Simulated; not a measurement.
# Cs2K3: one candidate of a structure search, part 2 of 2

Aim: relax a trial structure of Cs2K3 and see where it ends.

DFT PBE, scalar-relativistic, plane waves, PAW.

## 4. Relaxation on the finer mesh

The end of the coarse run is made exact in the group found at a tolerance of 0.06 Å and reduced to its primitive cell.

input.yaml

```yaml
crystal:
  lattice:
    - [8.1532491672, 0.0, 0.0]
    - [0.0, 8.1532491672, 0.0]
    - [0.0, 0.0, 8.1532491672]
  atoms:
    - { symbol: K, position: [0.5, 0.0, 0.0] }
    - { symbol: K, position: [0.0, 0.5, 0.0] }
    - { symbol: K, position: [0.0, 0.0, 0.5] }
    - { symbol: Cs, position: [0.0, 0.0, 0.0] }
    - { symbol: Cs, position: [0.5, 0.5, 0.5] }
basis:
  ecutwfc: 420
kpoints:
  mp_grid: { grid: [6, 6, 6] }
hamiltonian:
  xc: pbe
scf:
  occupations: { method: gaussian, width: 0.1 }
output:
  forces: true
  stress: true
  eigenvalues: true
relax:
  adjacent_minimum: "off"
  f_tol: 0.01
  max_steps: 80
  cell: { stress_tol: 0.05 }
```

The run is started by

```console
> dft run input.yaml --threads 1 --pin off --max-ram 2048MiB --backend cpu --events-out ev --progress --plain --runs-dir out
```

Output (excerpt; [...] marks lines left out):

```text
Warning: RAYON_NUM_THREADS=1 ignored (pool sized by the plan → 1); use --threads N
[...]
Pseudopotentials: kind: paw
Pseudopotential: K, paw, valence charge 9, recommended cutoff 420 eV (normal), K.paw
Pseudopotential: Cs, paw, valence charge 9, recommended cutoff 420 eV (normal), Cs.paw
Functional definition: PBE
[...]
Crystal: 5 atoms, lattice volume = 541.991 Å³
Basis set: ecut = 420 eV, 10635 PW (Γ), exchange–correlation on 120×120×120 points (8 copies of the dense FFT grid, shifted against one another)
Bands: 28, of which v1, the nominal top of the filled ones, is band 23 counted from 1 (22 counted from 0)
Symmetry: 48 space group operations
Space group: Pm-3m (ITA 221), of the structure as read, at distance tolerance 8.2e-5 Å
k-points: 20 of 216
[...]
SCF iter   1: F=—  HF=-15953.829180 eV  |F-HF|=—  |Δ(HF+E_count)|=         —  Δρ=1.08e-3  dr2=5.48e-2  ethr=1.77e-3  ⟨swp⟩=9.1  Hψ=2733  notcnv=0
[...]
        0.000000       0.000000       0.004063
  P = ⅓ Tr σ = 0.0041 GPa (0.041 kbar)
--- Band table (eV; the first three rows and the last of 20) ---
[...]
--- Relaxed structure (3 steps of the walk, 3 accepted, 1 SCFs on fresh bases) ---
  F+E_penalty+E_count = -15953.82250279 eV   max|allowed force component| = 3.504e-29 eV/Å   (the final SCF, on the basis selected at the relaxed cell)
  cell:  # Å, volume = 567.2270 Å³
    - [8.277876892814119, 9.067920154823235e-34, 3.209883240645393e-35]
    - [9.067920154823235e-34, 8.277876892814119, 0.0]
    - [-4.81482486096809e-34, 0.0, 8.277876892814119]
  atoms:
    - { symbol: K, position: [0.5000000000000001, 4.379842974621235e-36, -7.689331057634911e-37] }
    - { symbol: K, position: [-1.28934703264658e-35, 0.5000000000000001, 4.613598630364404e-37] }
    - { symbol: K, position: [-1.2401353139679145e-35, 4.379842968663077e-36, 0.5000000000000001] }
    - { symbol: Cs, position: [7.470338909927335e-35, -2.9527031489066385e-37, 3.414062989829144e-36] }
    - { symbol: Cs, position: [0.5000000000000001, 0.5000000000000001, 0.5000000000000001] }
```

Run time: 77 s. Hardware: 1 thread of Arm Neoverse V2, shared host; peak memory 0.72 GiB.

Relaxation path:

| step | E - E(step 1) (eV/cell) | largest force component (eV/Å) | pressure (GPa) | volume (Å³) |
| --- | --- | --- | --- | --- |
| 1 | 0.0000 | 0.0000 | 0.09 | 541.99 |
| 2 | -0.0009 | 0.0000 | 0.08 | 543.72 |
| 3 | -0.0069 | 0.0000 | 0.00 | 567.23 |
| 4 | -0.0069 | 0.0000 | 0.00 | 567.23 |

Step 1 is the start. Step 4 repeats the geometry before it on a plane-wave basis chosen anew for that cell, so its energy need not be comparable with the rows above.

|  | before | after | change |
| --- | --- | --- | --- |
| a (Å) | 8.153 | 8.278 | +1.5 % |
| b (Å) | 8.153 | 8.278 | +1.5 % |
| c (Å) | 8.153 | 8.278 | +1.5 % |
| volume (Å³/atom) | 108.40 | 113.45 | +4.7 % |
| shortest distance (Å) | 4.077 | 4.139 | +1.5 % |
| space group (0.01 Å) | Pm-3m | Pm-3m | same |

Forces and stress were held to the start's 48 operations: a distortion of lower symmetry was not tested.

## 5. Summary of results

The summary covers parts 1 to 2. Changes of volume or cell count from the first structure of part 1.

| quantity | value |
| --- | --- |
| symmetry at the end (tolerance 0.05 Å) | space group Pm-3m (No. 221) |
| conventional cell | a = 8.278 Å, b = 8.278 Å, c = 8.278 Å, α = 90.00°, β = 90.00°, γ = 90.00° |
| volume | 113.45 Å³/atom |
| energy over the elements | +0.21 eV/atom |
| gap on the mesh | none (metal) |

In words: The space group Pm-3m (No. 221) is kept, and the volume per atom grows by 149.8 % from the first guess. The formation energy is positive, so the separate elements lie lower. No finished test with a distortion of lower symmetry is shown, so the end may be a saddle point.
